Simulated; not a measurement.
# GeH2I: vertical and adiabatic energies of changing the electron count in Python

Aim: vertical and adiabatic energies of changing the electron count, for GeH2I, run from a script. SMILES: [GeH2][I].

Program: an electronic-structure code through its Python package. Level of theory: B3LYP/def2-TZVP. These are calculated values, not measurements.

**1. The system**

Bond lengths: Ge1–I2 2.498 Å, Ge1–H3 1.611 Å, Ge1–H4 1.607 Å. Angles: I2–Ge1–H3 110.6°, I2–Ge1–H4 107.8°, H3–Ge1–H4 107.5°.

No structure file is read: the coordinates are typed or built in the script.

**2. The script**

The input, adiabatic.py:

```python
import itertools

import dft as az
from ase.data import atomic_numbers, covalent_radii
import numpy as np


def main() -> None:
    geometry_ang = [
        ("Ge", (-0.0021, -0.3581, -0.4145)),
        ("I", (1.522, -0.1587, 1.555)),
        ("H", (-1.5255, -0.5701, 0.0659)),
        ("H", (0.0611, 1.0266, -1.2267)),
    ]
    mol = az.Crystal.molecule()
    for symbol, xyz in geometry_ang:
        mol = mol.atom(symbol, xyz)

    calculation = (
        mol.calculation()
        .basis(gaussian="def2-TZVP")
        .functional("B3LYP")
        .spin("collinear", total=1)
    )
    symbols = [site.symbol for site in mol.cartesian_sites]
    start = np.array([site.position_ang for site in mol.cartesian_sites], dtype=float)
    r = calculation.relax(force_tolerance=0.01).run(threads=1).report
    end = np.array(r["positions_ang"])

    minimum = az.Crystal.molecule()
    for symbol, place in zip(symbols, end):
        minimum = minimum.atom(symbol, place.tolist())
    ion = (
        minimum.calculation()
        .basis(gaussian="def2-TZVP")
        .functional("B3LYP")
        .charge(1)
    )
    vertical = ion.run(threads=1).report
    settled = ion.relax(force_tolerance=0.01, max_steps=80).run(threads=1).report
    print(f"vertical ionisation energy   {vertical['free_energy_ev'] - r['free_energy_ev']:.3f} eV")
    print(f"adiabatic, no zero point     {settled['free_energy_ev'] - r['free_energy_ev']:.3f} eV")
    print(f"relaxation energy of the ion {vertical['free_energy_ev'] - settled['free_energy_ev']:.3f} eV")
    ionised = np.array(settled["positions_ang"])
    radius = [covalent_radii[atomic_numbers[s]] for s in symbols]
    span = lambda where, i, j: np.linalg.norm(where[i] - where[j])
    bonded = [(i, j) for i, j in itertools.combinations(range(len(symbols)), 2) if min(span(end, i, j), span(ionised, i, j)) < 1.2 * (radius[i] + radius[j])]
    print("pair        before    after (A)")
    for i, j in bonded:
        print(f"{symbols[i]}{i}-{symbols[j]}{j}".ljust(10), f"{span(end, i, j):8.4f} {span(ionised, i, j):8.4f}")
    for first, second in list(itertools.combinations(bonded, 2)):
        shared = set(first) & set(second)
        if shared and symbols[(j := shared.pop())] != "H":
            i, k = sorted((set(first) | set(second)) - {j})
            u, v = ionised[i] - ionised[j], ionised[k] - ionised[j]
            angle = np.degrees(np.arccos(np.clip(u @ v / np.linalg.norm(u) / np.linalg.norm(v), -1, 1)))
            print(f"final angle {symbols[i]}{i}-{symbols[j]}{j}-{symbols[k]}{k}: {angle:.2f} deg")


if __name__ == "__main__":
    main()
```

**3. The input behind the calls**

The engine receives this input (first run):

```yaml
crystal:
  periodic: [false, false, false]
  atoms:
    - { symbol: Ge, position_ang: [-0.0021, -0.3581, -0.4145] }
    - { symbol: I, position_ang: [1.522, -0.1587, 1.555] }
    - { symbol: H, position_ang: [-1.5255, -0.5701, 0.0659] }
    - { symbol: H, position_ang: [0.0611, 1.0266, -1.2267] }
basis:
  gaussian:
    orbitals: def2-TZVP
hamiltonian:
  xc: b3lyp
magnetization:
  spin_polarized: true
  initial_magnetization: 1.0
relax:
  f_tol: 0.01
```

**4. Running it**

Run with:

```bash
> python adiabatic.py
```

Output:

```text
vertical ionisation energy   8.569 eV
adiabatic, no zero point     7.720 eV
relaxation energy of the ion 0.849 eV
pair        before    after (A)
Ge0-I1       2.5419   2.4012
Ge0-H2       1.5524   1.5275
Ge0-H3       1.5524   1.5275
final angle I1-Ge0-H2: 118.81 deg
final angle I1-Ge0-H3: 118.81 deg
final angle H2-Ge0-H3: 122.37 deg
```

Run time: 49 s. Hardware: 1 thread of Arm Neoverse V2, shared host; peak memory 0.38 GiB.

**5. Inputs of later runs**

The engine's inputs for the other runs:

Run 2, against run 1:

```diff
@@ -4,4 +4,4 @@
-    - { symbol: Ge, position_ang: [-0.0021, -0.3581, -0.4145] }
-    - { symbol: I, position_ang: [1.522, -0.1587, 1.555] }
-    - { symbol: H, position_ang: [-1.5255, -0.5701, 0.0659] }
-    - { symbol: H, position_ang: [0.0611, 1.0266, -1.2267] }
+    - { symbol: Ge, position_ang: [-0.03110189725996159, -0.33984828942376794, -0.4496149078807707] }
+    - { symbol: I, position_ang: [1.5048643596412699, -0.16425951197440422, 1.5681450646561954] }
+    - { symbol: H, position_ang: [-1.4731667188314577, -0.5616544583428411, 0.08068781511306096] }
+    - { symbol: H, position_ang: [0.05490425645014935, 1.0054622597410132, -1.2195179718884859] }
@@ -13,5 +13 @@
-magnetization:
-  spin_polarized: true
-  initial_magnetization: 1.0
-relax:
-  f_tol: 0.01
+total_charge: 1.0
```

Run 3, against run 1:

```diff
@@ -4,4 +4,4 @@
-    - { symbol: Ge, position_ang: [-0.0021, -0.3581, -0.4145] }
-    - { symbol: I, position_ang: [1.522, -0.1587, 1.555] }
-    - { symbol: H, position_ang: [-1.5255, -0.5701, 0.0659] }
-    - { symbol: H, position_ang: [0.0611, 1.0266, -1.2267] }
+    - { symbol: Ge, position_ang: [-0.03110189725996159, -0.33984828942376794, -0.4496149078807707] }
+    - { symbol: I, position_ang: [1.5048643596412699, -0.16425951197440422, 1.5681450646561954] }
+    - { symbol: H, position_ang: [-1.4731667188314577, -0.5616544583428411, 0.08068781511306096] }
+    - { symbol: H, position_ang: [0.05490425645014935, 1.0054622597410132, -1.2195179718884859] }
@@ -13,3 +13 @@
-magnetization:
-  spin_polarized: true
-  initial_magnetization: 1.0
+total_charge: 1.0
@@ -17,0 +16 @@
+  max_steps: 80
```

**6. The runs side by side**

The 3 runs, in the order started:

| run | kind of run | system | unpaired or total moment | energy (eV) | <S²> | SCF cycles in all | CPU time (s) |
| --- | --- | --- | --- | --- | --- | --- | --- |
| 1 | relaxation | GeH2I | 1 | -64655.6860 | 0.75 | 55 | 27 |
| 2 | single point | GeH2I, charge +1 | not set | -64647.1168 | 0.00 | 18 | 2 |
| 3 | relaxation | GeH2I, charge +1 | not set | -64647.9655 | 0.00 | 77 | 20 |

Totals carry meaning only in balanced differences at one level of theory.

**7. How the relaxation of run 1 went**

Step by step:

| step | E - E(step 1) (eV) | largest force component (eV/Å) |
| --- | --- | --- |
| 1 | 0.0000 | 0.9902 |
| 2 | -0.0542 | 0.2012 |
| 3 | -0.0577 | 0.0300 |
| 4 | -0.0577 | 0.0015 |

Step 1 is the start.

Before: Bond lengths: Ge1–I2 2.498 Å, Ge1–H3 1.611 Å, Ge1–H4 1.607 Å. Angles: I2–Ge1–H3 110.6°, I2–Ge1–H4 107.8°, H3–Ge1–H4 107.5°.

After: Bond lengths: Ge1–I2 2.542 Å, Ge1–H3 1.552 Å, Ge1–H4 1.552 Å. Angles: I2–Ge1–H3 107.5°, I2–Ge1–H4 107.5°, H3–Ge1–H4 110.2°.

**8. How the relaxation of run 3 went**

The steps of the relaxation:

| step | E - E(step 1) (eV) | largest force component (eV/Å) |
| --- | --- | --- |
| 1 | 0.0000 | 2.1142 |
| 2 | -0.5665 | 1.2797 |
| 3 | -0.8140 | 0.4586 |
| 4 | -0.8382 | 0.2802 |
| 5 | -0.8485 | 0.0808 |
| 6 | -0.8487 | 0.0063 |

Step 1 is the start.

Before: Bond lengths: Ge1–I2 2.542 Å, Ge1–H3 1.552 Å, Ge1–H4 1.552 Å. Angles: I2–Ge1–H3 107.5°, I2–Ge1–H4 107.5°, H3–Ge1–H4 110.2°.

After: Bond lengths: Ge1–I2 2.401 Å, Ge1–H3 1.527 Å, Ge1–H4 1.527 Å. Angles: I2–Ge1–H3 118.8°, I2–Ge1–H4 118.8°, H3–Ge1–H4 122.4°.

**9. What came out**

| quantity | value |
| --- | --- |
| vertical ionisation energy | 8.569 eV |
| adiabatic ionisation energy, no zero point | 7.720 eV |
| runs compared | 3 |

The ionisation energy is a difference of two total energies at the neutral geometry; letting the ion relax lowers it by 0.85 eV. Run 1: The relaxation took 3 moves; the largest shift is 0.055 Å, of atom 3 (H). Run 3: After 5 moves the largest shift is 0.466 Å, of atom 1 (Ge). What to keep in mind:
- The energies are electronic: no zero-point or thermal terms, and the basis set is short of its limit. The product may relax into another structure. Each relaxation finds its nearest minimum, which needn't be the lowest.
- def2 sets replace the cores of elements past krypton by effective core potentials.
- The run takes the species as open-shell (spin multiplicity 2), which needn't be its ground state.
- b3lyp holds the VWN-RPA fit, as in Gaussian; the form of ORCA and Turbomole is b3lyp5.
- Only the spin states typed were run; another state of an ion can lie lower, by up to an eV or two.
